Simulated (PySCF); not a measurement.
# CH6ClGaSi: NMR shifts at several levels of theory

Aim: compute the NMR shifts of CH6ClGaSi (`Cl[SiH2][CH2][GaH2]`) at several levels, and see how far they spread and what each costs.

The runs use PySCF 2.14.0, with density-fitted response routines of our own; the level of theory stands in each step. All values are computed, except where a source is named. Atoms count from 0, in the outputs and in this text.

1 further run of the same task is left out (for a known fault of the program). Runs told in other sessions of the task aren't counted.

## (1) The starting structure

10 atoms, charge 0, multiplicity 1; geometry from: GFN2-xTB. The atoms were then displaced at random by about 0.01 Å, so the start is not that level's minimum.

Bonds of the start (Å): Cl0–Si1 2.21, Si1–C2 1.87, C2–Ga3 2.12, Si1–H4 1.45, Si1–H5 1.46, C2–H6 1.09, C2–H7 1.10, Ga3–H8 1.57, Ga3–H9 1.53.

## (2) Optimising the geometry at PBE0-D3(BJ)/def2-SVP

What the job is given:

```
{"job": {"xc": "PBE0", "basis": "def2-SVP", "d3": "d3bj", "grid": 1, "shake": 0.01, "kind": "geom"}, "charge": 0, "multiplicity": 1}
Cl    -0.264730    -1.972160     0.228220
Si    -1.384350    -0.146520    -0.330470
C      0.031530     1.059790    -0.165550
Ga     1.473790    -0.377770     0.417650
H     -2.445310    -0.159420     0.663610
H     -1.866730    -0.509800    -1.658870
H     -0.142130     1.839760     0.583120
H      0.288840     1.580120    -1.102400
H      1.855130    -0.464860     1.940820
H      2.504400    -0.870070    -0.597180
```

The run is started by

```
$ OMP_NUM_THREADS=1 python probes_run.py task.json out
```

The driver reads the jobs from task.json and runs them one after another.

Output:

```text
step   0  E = -2715.20932306  max force = 0.029251
step   1  E = -2715.21966388  max force = 0.008654
step   2  E = -2715.22014966  max force = 0.004247
step   3  E = -2715.22033013  max force = 0.002412
step   4  E = -2715.22045624  max force = 0.002486
step   5  E = -2715.22056814  max force = 0.002399
step   6  E = -2715.22062041  max force = 0.000943
step   7  E = -2715.22063116  max force = 0.000458
step   8  E = -2715.22063161  max force = 0.000419
optimisation converged
```

Run time: 44 s. Hardware: 1 thread of Arm Neoverse V1, shared host; peak memory 0.47 GiB.

The steps of the relaxation:

| step | energy from step 0 (eV) | largest force component (eV/Å) |
| --- | --- | --- |
| 0 | 0.0000 | 1.5041 |
| 1 | -0.2814 | 0.4450 |
| 2 | -0.2946 | 0.2184 |
| 3 | -0.2995 | 0.1240 |
| 4 | -0.3029 | 0.1278 |
| 5 | -0.3060 | 0.1234 |
| 6 | -0.3074 | 0.0485 |
| 7 | -0.3077 | 0.0236 |
| 8 | -0.3077 | 0.0215 |

Close pairs (by a distance rule), those that changed most:

| bond | before (Å) | after (Å) | change (Å) |
| --- | --- | --- | --- |
| Cl0–Ga3 | 2.367 | 2.777 | +0.411 |
| C2–Ga3 | 2.118 | 2.011 | -0.107 |
| Cl0–Si1 | 2.213 | 2.140 | -0.073 |
| Ga3–H9 | 1.528 | 1.568 | +0.040 |
| Si1–H4 | 1.454 | 1.489 | +0.035 |
| Si1–H5 | 1.459 | 1.489 | +0.030 |
| Si1–C2 | 1.867 | 1.845 | -0.023 |
| C2–H6 | 1.095 | 1.101 | +0.006 |

The next job starts from the end point, and lists it.

| at the end point | value |
| --- | --- |
| point group (found at 0.08 Å tolerance) | Cs |
| rotational constants (GHz, main isotopes) | 3.995, 1.918, 1.355 |
| dipole moment (D) | 2.23 |

## (3) NMR shieldings: PBE0/pcSseg-2

What the job is given:

```
{"job": {"kind": "nmr", "xc": "PBE0", "basis": "pcSseg-2", "pop": false}, "charge": 0, "multiplicity": 1}
Cl    -0.270995    -2.133075     0.257686
Si    -1.322173    -0.347183    -0.277447
C     -0.022263     0.957608    -0.173837
Ga     1.595160    -0.082313     0.416535
H     -2.428407    -0.242993     0.713694
H     -1.868655    -0.621206    -1.635081
H     -0.285732     1.728380     0.566268
H      0.151334     1.430570    -1.152265
H      1.905500    -0.138154     1.952889
H      2.595778    -0.568186    -0.689020
```

Method: GIAO PBE0/pcSseg-2 NMR shielding, non-relativistic, gas phase.

Output:

```text
coarse grid: 40160 points
cycle   1  E = -2715.7219327290  dE = -4.746e-01  |g| = 1.150e+00  |ddm| = 2.283e+00
cycle   2  E = -2715.6362094801  dE =  8.572e-02  |g| = 1.513e+00  |ddm| = 8.225e-01
cycle   3  E = -2715.8175489955  dE = -1.813e-01  |g| = 1.007e-01  |ddm| = 5.010e-01
cycle   4  E = -2715.8181329294  dE = -5.839e-04  |g| = 3.620e-02  |ddm| = 6.837e-02
cycle   5  E = -2715.8184191447  dE = -2.862e-04  |g| = 3.450e-03  |ddm| = 3.291e-02
cycle   6  E = -2715.8184215482  dE = -2.404e-06  |g| = 1.349e-03  |ddm| = 4.158e-03
final grid: 80408 points
cycle   7  E = -2715.8184261173  dE =  2.073e-07  |g| = 1.767e-03  |ddm| = 2.514e-03
cycle   8  E = -2715.8184254850  dE =  6.324e-07  |g| = 2.523e-03  |ddm| = 2.640e-03
cycle   9  E = -2715.8184267808  dE = -1.296e-06  |g| = 1.283e-04  |ddm| = 1.498e-03
cycle  10  E = -2715.8184267838  dE = -3.013e-09  |g| = 2.603e-05  |ddm| = 1.115e-04
cycle  11  E = -2715.8184267839  dE = -9.049e-11  |g| = 5.343e-06  |ddm| = 1.485e-05
converged SCF energy = -2715.8184267839

GIAO shielding tensors (ppm)
atom      isotropic    diamagn.    paramagn.     s11        s22        s33       span
  0 Cl     943.565    1148.936    -205.371    840.460    958.275   1031.960    191.499
  1 Si     334.765     875.877    -541.112    265.132    355.595    383.568    118.436
  2 C      185.462     246.067     -60.606    151.946    192.517    211.922     59.976
  3 Ga    1305.064    2638.175   -1333.111   1245.334   1250.658   1419.202    173.868
  4 H       25.570      27.662      -2.092     21.694     24.097     30.919      9.225
  5 H       25.571      27.634      -2.063     21.665     24.095     30.953      9.288
  6 H       30.377      29.291       1.086     26.498     27.003     37.631     11.133
  7 H       30.333      29.296       1.036     26.478     27.004     37.517     11.039
  8 H       25.538      28.397      -2.859     19.666     21.937     35.012     15.347
  9 H       25.539      28.387      -2.847     19.662     21.936     35.020     15.359
```

It took 32 s on 1 thread of Arm Neoverse V1, shared host; peak memory 1.1 GiB.

Shifts follow as δ = σ(reference) − σ, with reference shieldings (ppm) from runs at the same level and on the same kind of geometry: 1H TMS 31.25, 13C TMS 184.1, 29Si TMS 341.3, 71Ga GaH4- 1718, 35Cl HCl 941. The references are single molecules in the gas phase. Shifts against hydride references such as AlH4− lie on their own scale. Atoms listed in one row are averaged.

| atoms | environment | σ (ppm) | δ (ppm) |
| --- | --- | --- | --- |
| C2 | sp3 CH2 bonded to Ga and Si | 185.5 | -1.3 |
| H8, H9 | hydrogen on a Ga bonded to C | 25.54 | 5.71 |
| H4, H5 | hydrogen on a silicon bonded to C, Cl | 25.57 | 5.67 |
| H6, H7 | hydrogen on an sp3 CH2 bonded to Ga and Si | 30.35 | 0.89 |
| Cl0 | chlorine bonded to Si | 944 | -3 |
| Si1 | silicon bonded to C, Cl, 2 H | 334.8 | 6.5 |
| Ga3 | Ga bonded to C, 2 H | 1305 | 413 |

## (4) Shielding tensors: mPW1PW91/pcSseg-2

Same as in step 3 but for these lines:

```diff
@@ -1,2 +1,2 @@
-{"job": {"kind": "nmr", "xc": "PBE0", "basis": "pcSseg-2", "pop": false}, "charge": 0, "multiplicity": 1}
+{"job": {"kind": "nmr", "xc": "mPW1PW91", "basis": "pcSseg-2", "pop": false}, "charge": 0, "multiplicity": 1}
 Cl    -0.270995    -2.133075     0.257686
```

Method: GIAO mPW1PW91/pcSseg-2 NMR shielding, non-relativistic, gas phase.

Output:

```text
coarse grid: 40160 points
cycle   1  E = -2716.4873123088  dE = -4.736e-01  |g| = 1.135e+00  |ddm| = 2.278e+00
cycle   2  E = -2716.4029901969  dE =  8.432e-02  |g| = 1.495e+00  |ddm| = 8.261e-01
cycle   3  E = -2716.5822382610  dE = -1.792e-01  |g| = 1.005e-01  |ddm| = 5.010e-01
cycle   4  E = -2716.5828026052  dE = -5.643e-04  |g| = 3.742e-02  |ddm| = 6.910e-02
cycle   5  E = -2716.5831061913  dE = -3.036e-04  |g| = 3.310e-03  |ddm| = 3.332e-02
cycle   6  E = -2716.5831084116  dE = -2.220e-06  |g| = 1.496e-03  |ddm| = 4.142e-03
final grid: 80408 points
cycle   7  E = -2716.5831002201  dE =  3.053e-07  |g| = 2.001e-03  |ddm| = 2.864e-03
cycle   8  E = -2716.5830993621  dE =  8.580e-07  |g| = 2.872e-03  |ddm| = 3.041e-03
cycle   9  E = -2716.5831010946  dE = -1.732e-06  |g| = 1.314e-04  |ddm| = 1.738e-03
cycle  10  E = -2716.5831010977  dE = -3.163e-09  |g| = 2.690e-05  |ddm| = 1.120e-04
cycle  11  E = -2716.5831010978  dE = -7.003e-11  |g| = 5.809e-06  |ddm| = 1.429e-05
converged SCF energy = -2716.5831010978

GIAO shielding tensors (ppm)
atom      isotropic    diamagn.    paramagn.     s11        s22        s33       span
  0 Cl     942.068    1149.217    -207.149    837.783    957.026   1031.395    193.612
  1 Si     333.466     876.054    -542.588    264.095    354.233    382.069    117.973
  2 C      184.676     245.987     -61.311    151.245    191.795    210.987     59.742
  3 Ga    1301.128    2638.685   -1337.557   1242.786   1246.254   1414.345    171.559
  4 H       25.662      27.749      -2.088     21.797     24.180     31.008      9.212
  5 H       25.662      27.720      -2.058     21.768     24.178     31.042      9.274
  6 H       30.435      29.290       1.146     26.575     27.075     37.655     11.080
  7 H       30.392      29.296       1.096     26.556     27.077     37.542     10.986
  8 H       25.605      28.466      -2.861     19.729     21.997     35.090     15.361
  9 H       25.607      28.455      -2.848     19.725     21.997     35.098     15.373
```

It took 30 s on 1 thread of Arm Neoverse V1, shared host; peak memory 1.1 GiB.

Key values: δ C2 -1.1, Cl0 -5, Si1 6.5, Ga3 410, H8 5.69, H4 5.63 ppm (means over like atoms).

## (5) NMR shieldings: WP04/pcSseg-2

Same as in step 4 but for these lines:

```diff
@@ -1,2 +1,2 @@
-{"job": {"kind": "nmr", "xc": "mPW1PW91", "basis": "pcSseg-2", "pop": false}, "charge": 0, "multiplicity": 1}
+{"job": {"kind": "nmr", "xc": "WP04", "basis": "pcSseg-2", "pop": false}, "charge": 0, "multiplicity": 1}
 Cl    -0.270995    -2.133075     0.257686
```

Level: GIAO WP04/pcSseg-2 NMR shielding, non-relativistic, gas phase.

Output:

```text
coarse grid: 40160 points
cycle   1  E = -2735.5879291210  dE = -4.914e-01  |g| = 7.519e-01  |ddm| = 2.291e+00
cycle   2  E = -2735.4917439479  dE =  9.619e-02  |g| = 9.136e-01  |ddm| = 1.086e+00
cycle   3  E = -2735.6891881398  dE = -1.974e-01  |g| = 1.510e-01  |ddm| = 7.250e-01
cycle   4  E = -2735.6931327130  dE = -3.945e-03  |g| = 5.626e-02  |ddm| = 1.150e-01
cycle   5  E = -2735.6936673006  dE = -5.346e-04  |g| = 9.254e-03  |ddm| = 4.831e-02
cycle   6  E = -2735.6936850554  dE = -1.775e-05  |g| = 2.568e-03  |ddm| = 1.019e-02
cycle   7  E = -2735.6936865039  dE = -1.448e-06  |g| = 8.418e-04  |ddm| = 2.863e-03
final grid: 80408 points
cycle   8  E = -2735.6936837554  dE = -4.912e-08  |g| = 1.097e-03  |ddm| = 2.885e-03
cycle   9  E = -2735.6936835427  dE =  2.128e-07  |g| = 1.579e-03  |ddm| = 1.834e-03
cycle  10  E = -2735.6936839978  dE = -4.551e-07  |g| = 1.623e-04  |ddm| = 9.973e-04
cycle  11  E = -2735.6936840031  dE = -5.327e-09  |g| = 9.974e-06  |ddm| = 1.219e-04
cycle  12  E = -2735.6936840032  dE = -2.274e-11  |g| = 5.544e-06  |ddm| = 1.200e-05
converged SCF energy = -2735.6936840032

GIAO shielding tensors (ppm)
atom      isotropic    diamagn.    paramagn.     s11        s22        s33       span
  0 Cl     922.839    1153.618    -230.779    807.875    934.543   1026.098    218.223
  1 Si     323.224     878.505    -555.281    256.456    343.440    369.775    113.319
  2 C      171.510     247.350     -75.840    139.837    179.172    195.520     55.683
  3 Ga    1320.446    2643.801   -1323.355   1281.539   1285.422   1394.377    112.838
  4 H       26.676      28.602      -1.926     22.918     25.144     31.966      9.048
  5 H       26.673      28.564      -1.891     22.889     25.141     31.990      9.101
  6 H       30.922      30.231       0.691     27.424     27.762     37.579     10.155
  7 H       30.887      30.233       0.654     27.412     27.765     37.484     10.072
  8 H       26.700      29.285      -2.586     20.899     22.998     36.202     15.304
  9 H       26.700      29.272      -2.572     20.894     22.998     36.208     15.314
```

Run time: 31 s. Hardware: 1 thread of Arm Neoverse V1, shared host; peak memory 1.1 GiB.

This run: δ C2 0.6, Cl0 -22, Si1 4.8, Ga3 346, H4 4.94, H8 4.91 ppm (means over like atoms).

## (6) NMR shieldings: B97-2/pcSseg-2

Same as in step 5 but for these lines:

```diff
@@ -1,2 +1,2 @@
-{"job": {"kind": "nmr", "xc": "WP04", "basis": "pcSseg-2", "pop": false}, "charge": 0, "multiplicity": 1}
+{"job": {"kind": "nmr", "xc": "B97-2", "basis": "pcSseg-2", "pop": false}, "charge": 0, "multiplicity": 1}
 Cl    -0.270995    -2.133075     0.257686
```

Method: GIAO B97-2/pcSseg-2 NMR shielding, non-relativistic, gas phase.

Output:

```text
coarse grid: 40160 points
cycle   1  E = -2716.8452039207  dE = -4.890e-01  |g| = 9.982e-01  |ddm| = 2.283e+00
cycle   2  E = -2716.7722946152  dE =  7.291e-02  |g| = 1.307e+00  |ddm| = 8.060e-01
cycle   3  E = -2716.9268502373  dE = -1.546e-01  |g| = 1.095e-01  |ddm| = 4.931e-01
cycle   4  E = -2716.9275453816  dE = -6.951e-04  |g| = 4.028e-02  |ddm| = 7.135e-02
cycle   5  E = -2716.9278946462  dE = -3.493e-04  |g| = 3.311e-03  |ddm| = 3.569e-02
cycle   6  E = -2716.9278971574  dE = -2.511e-06  |g| = 1.601e-03  |ddm| = 4.529e-03
final grid: 80408 points
cycle   7  E = -2716.9279049903  dE =  3.582e-07  |g| = 2.287e-03  |ddm| = 3.069e-03
cycle   8  E = -2716.9279039427  dE =  1.048e-06  |g| = 3.396e-03  |ddm| = 3.329e-03
cycle   9  E = -2716.9279059979  dE = -2.055e-06  |g| = 1.770e-04  |ddm| = 1.871e-03
cycle  10  E = -2716.9279060039  dE = -5.988e-09  |g| = 2.906e-05  |ddm| = 1.539e-04
cycle  11  E = -2716.9279060040  dE = -1.119e-10  |g| = 6.283e-06  |ddm| = 1.746e-05
converged SCF energy = -2716.9279060040

GIAO shielding tensors (ppm)
atom      isotropic    diamagn.    paramagn.     s11        s22        s33       span
  0 Cl     943.044    1149.679    -206.635    839.572    958.028   1031.531    191.959
  1 Si     342.071     876.184    -534.113    273.915    362.725    389.573    115.657
  2 C      184.634     246.239     -61.605    152.278    191.475    210.149     57.871
  3 Ga    1312.692    2639.347   -1326.654   1260.251   1260.748   1417.077    156.826
  4 H       25.791      27.890      -2.099     21.928     24.319     31.126      9.198
  5 H       25.791      27.859      -2.068     21.899     24.316     31.158      9.259
  6 H       30.525      29.388       1.136     26.714     27.188     37.672     10.959
  7 H       30.483      29.394       1.088     26.695     27.190     37.563     10.867
  8 H       25.738      28.596      -2.858     19.878     22.137     35.199     15.321
  9 H       25.739      28.585      -2.845     19.874     22.137     35.207     15.333
```

It took 30 s on 1 thread of Arm Neoverse V1, shared host; peak memory 1.1 GiB.

This run: δ C2 -1.2, Cl0 -6, Si1 5.5, Ga3 400, H8 5.62, H4 5.57 ppm (means over like atoms).

## (7) Shielding tensors: BHandHLYP/pcSseg-2

Same as in step 6 but for these lines:

```diff
@@ -1,2 +1,2 @@
-{"job": {"kind": "nmr", "xc": "B97-2", "basis": "pcSseg-2", "pop": false}, "charge": 0, "multiplicity": 1}
+{"job": {"kind": "nmr", "xc": "BHandHLYP", "basis": "pcSseg-2", "pop": false}, "charge": 0, "multiplicity": 1}
 Cl    -0.270995    -2.133075     0.257686
```

Method: GIAO BHandHLYP/pcSseg-2 NMR shielding, non-relativistic, gas phase.

Output:

```text
coarse grid: 40160 points
cycle   1  E = -2716.2693519412  dE = -4.818e-01  |g| = 9.207e-01  |ddm| = 2.214e+00
cycle   2  E = -2716.2647859560  dE =  4.566e-03  |g| = 1.004e+00  |ddm| = 6.237e-01
cycle   3  E = -2716.3373420138  dE = -7.256e-02  |g| = 8.186e-02  |ddm| = 3.102e-01
cycle   4  E = -2716.3377697607  dE = -4.277e-04  |g| = 3.007e-02  |ddm| = 5.812e-02
cycle   5  E = -2716.3379596627  dE = -1.899e-04  |g| = 2.959e-03  |ddm| = 2.315e-02
cycle   6  E = -2716.3379623766  dE = -2.714e-06  |g| = 1.801e-03  |ddm| = 4.819e-03
final grid: 80408 points
cycle   7  E = -2716.3379569852  dE = -1.428e-08  |g| = 1.894e-03  |ddm| = 2.980e-03
cycle   8  E = -2716.3379568789  dE =  1.063e-07  |g| = 2.049e-03  |ddm| = 2.627e-03
cycle   9  E = -2716.3379578294  dE = -9.505e-07  |g| = 9.286e-05  |ddm| = 1.330e-03
cycle  10  E = -2716.3379578304  dE = -9.204e-10  |g| = 2.046e-05  |ddm| = 5.511e-05
converged SCF energy = -2716.3379578304

GIAO shielding tensors (ppm)
atom      isotropic    diamagn.    paramagn.     s11        s22        s33       span
  0 Cl     953.137    1149.382    -196.245    851.070    965.926   1042.416    191.346
  1 Si     341.572     874.600    -533.027    274.017    362.489    388.211    114.194
  2 C      186.956     245.555     -58.599    155.304    193.269    212.295     56.991
  3 Ga    1365.004    2637.480   -1272.477   1316.541   1319.959   1458.511    141.971
  4 H       26.091      27.795      -1.704     22.218     24.514     31.540      9.323
  5 H       26.091      27.768      -1.677     22.192     24.512     31.570      9.378
  6 H       30.784      29.748       1.036     26.863     27.337     38.150     11.287
  7 H       30.744      29.755       0.988     26.849     27.335     38.047     11.199
  8 H       26.054      28.519      -2.465     20.198     22.283     35.682     15.485
  9 H       26.055      28.510      -2.455     20.193     22.282     35.689     15.496
```

Run time: 29 s. Hardware: 1 thread of Arm Neoverse V1, shared host; peak memory 1.1 GiB.

Key values: δ C2 -2.7, Cl0 -18, Si1 4.2, Ga3 381, H8 5.39, H4 5.36 ppm (means over like atoms).

## (8) Shielding tensors: CAM-B3LYP/pcSseg-2

Same as in step 7 but for these lines:

```diff
@@ -1,2 +1,2 @@
-{"job": {"kind": "nmr", "xc": "BHandHLYP", "basis": "pcSseg-2", "pop": false}, "charge": 0, "multiplicity": 1}
+{"job": {"kind": "nmr", "xc": "CAM-B3LYP", "basis": "pcSseg-2", "pop": false}, "charge": 0, "multiplicity": 1}
 Cl    -0.270995    -2.133075     0.257686
```

Method: GIAO CAM-B3LYP/pcSseg-2 NMR shielding, non-relativistic, gas phase.

Output:

```text
coarse grid: 40160 points
cycle   1  E = -2716.4253077938  dE = -4.623e-01  |g| = 1.143e+00  |ddm| = 2.222e+00
cycle   2  E = -2716.3857755284  dE =  3.953e-02  |g| = 1.404e+00  |ddm| = 7.475e-01
cycle   3  E = -2716.5186060690  dE = -1.328e-01  |g| = 1.046e-01  |ddm| = 3.953e-01
cycle   4  E = -2716.5192963462  dE = -6.903e-04  |g| = 3.917e-02  |ddm| = 7.266e-02
cycle   5  E = -2716.5196138983  dE = -3.176e-04  |g| = 3.745e-03  |ddm| = 2.779e-02
cycle   6  E = -2716.5196176550  dE = -3.757e-06  |g| = 2.836e-03  |ddm| = 6.365e-03
final grid: 80408 points
cycle   7  E = -2716.5196126232  dE =  1.851e-07  |g| = 3.132e-03  |ddm| = 4.488e-03
cycle   8  E = -2716.5196120837  dE =  5.394e-07  |g| = 3.542e-03  |ddm| = 4.301e-03
cycle   9  E = -2716.5196148826  dE = -2.799e-06  |g| = 1.943e-04  |ddm| = 2.220e-03
cycle  10  E = -2716.5196148863  dE = -3.619e-09  |g| = 3.546e-05  |ddm| = 9.620e-05
cycle  11  E = -2716.5196148865  dE = -2.419e-10  |g| = 1.660e-05  |ddm| = 3.696e-05
converged SCF energy = -2716.5196148865

GIAO shielding tensors (ppm)
atom      isotropic    diamagn.    paramagn.     s11        s22        s33       span
  0 Cl     942.050    1149.252    -207.203    834.468    957.218   1034.462    199.994
  1 Si     323.337     875.274    -551.937    251.948    344.993    373.070    121.121
  2 C      183.464     245.255     -61.790    149.095    191.152    210.146     61.051
  3 Ga    1274.731    2637.487   -1362.756   1206.570   1207.784   1409.838    203.268
  4 H       25.804      27.661      -1.857     21.973     24.310     31.129      9.155
  5 H       25.805      27.637      -1.831     21.947     24.308     31.160      9.213
  6 H       30.540      29.780       0.760     26.739     27.230     37.650     10.910
  7 H       30.497      29.787       0.710     26.722     27.230     37.540     10.818
  8 H       25.663      28.198      -2.535     19.820     22.041     35.128     15.308
  9 H       25.664      28.191      -2.527     19.816     22.041     35.136     15.319
```

Run time: 44 s. Hardware: 1 thread of Arm Neoverse V1, shared host; peak memory 1.2 GiB.

Key values: δ C2 -0.9, Cl0 -8, Si1 5.6, Ga3 431, H8 5.67, H4 5.53 ppm (means over like atoms).

## (9) Nuclear shieldings: wB97X-D/pcSseg-2

Same as in step 8 but for these lines:

```diff
@@ -1,2 +1,2 @@
-{"job": {"kind": "nmr", "xc": "CAM-B3LYP", "basis": "pcSseg-2", "pop": false}, "charge": 0, "multiplicity": 1}
+{"job": {"kind": "nmr", "xc": "wB97X-D", "basis": "pcSseg-2", "pop": false}, "charge": 0, "multiplicity": 1}
 Cl    -0.270995    -2.133075     0.257686
```

Level: GIAO wB97X-D/pcSseg-2 NMR shielding, non-relativistic, gas phase.

Output:

```text
coarse grid: 40160 points
cycle   1  E = -2716.3641790143  dE = -4.743e-01  |g| = 1.076e+00  |ddm| = 2.217e+00
cycle   2  E = -2716.3473570271  dE =  1.682e-02  |g| = 1.254e+00  |ddm| = 6.990e-01
cycle   3  E = -2716.4494531875  dE = -1.021e-01  |g| = 1.077e-01  |ddm| = 3.452e-01
cycle   4  E = -2716.4503378631  dE = -8.847e-04  |g| = 3.542e-02  |ddm| = 7.364e-02
cycle   5  E = -2716.4506005993  dE = -2.627e-04  |g| = 4.052e-03  |ddm| = 2.594e-02
cycle   6  E = -2716.4506087193  dE = -8.120e-06  |g| = 2.470e-03  |ddm| = 9.345e-03
final grid: 80408 points
cycle   7  E = -2716.4504428847  dE = -3.673e-06  |g| = 1.951e-03  |ddm| = 5.741e-03
cycle   8  E = -2716.4504430298  dE = -1.451e-07  |g| = 1.854e-03  |ddm| = 2.471e-03
cycle   9  E = -2716.4504438701  dE = -8.403e-07  |g| = 1.007e-04  |ddm| = 1.178e-03
cycle  10  E = -2716.4504438747  dE = -4.642e-09  |g| = 6.021e-05  |ddm| = 1.706e-04
cycle  11  E = -2716.4504438756  dE = -8.822e-10  |g| = 2.983e-05  |ddm| = 6.865e-05
converged SCF energy = -2716.4504438756

GIAO shielding tensors (ppm)
atom      isotropic    diamagn.    paramagn.     s11        s22        s33       span
  0 Cl     945.126    1149.295    -204.168    840.840    958.895   1035.643    194.803
  1 Si     335.481     875.861    -540.380    266.743    356.186    383.513    116.771
  2 C      186.352     246.693     -60.341    153.892    193.012    212.151     58.260
  3 Ga    1289.834    2638.249   -1348.414   1223.479   1227.034   1418.990    195.510
  4 H       25.819      27.781      -1.962     21.991     24.288     31.179      9.189
  5 H       25.821      27.754      -1.933     21.965     24.286     31.211      9.246
  6 H       30.572      29.639       0.934     26.678     27.158     37.881     11.203
  7 H       30.529      29.643       0.886     26.658     27.159     37.771     11.113
  8 H       25.711      28.393      -2.681     19.862     22.057     35.215     15.353
  9 H       25.712      28.385      -2.673     19.858     22.057     35.221     15.363
```

Wall time 42 s (1 thread of Arm Neoverse V1, shared host); peak memory 1.2 GiB.

This run: δ C2 -1.9, Cl0 -9, Si1 5.2, Ga3 422, H8 5.64, H4 5.54 ppm (means over like atoms).

[end of part 1 of 2]
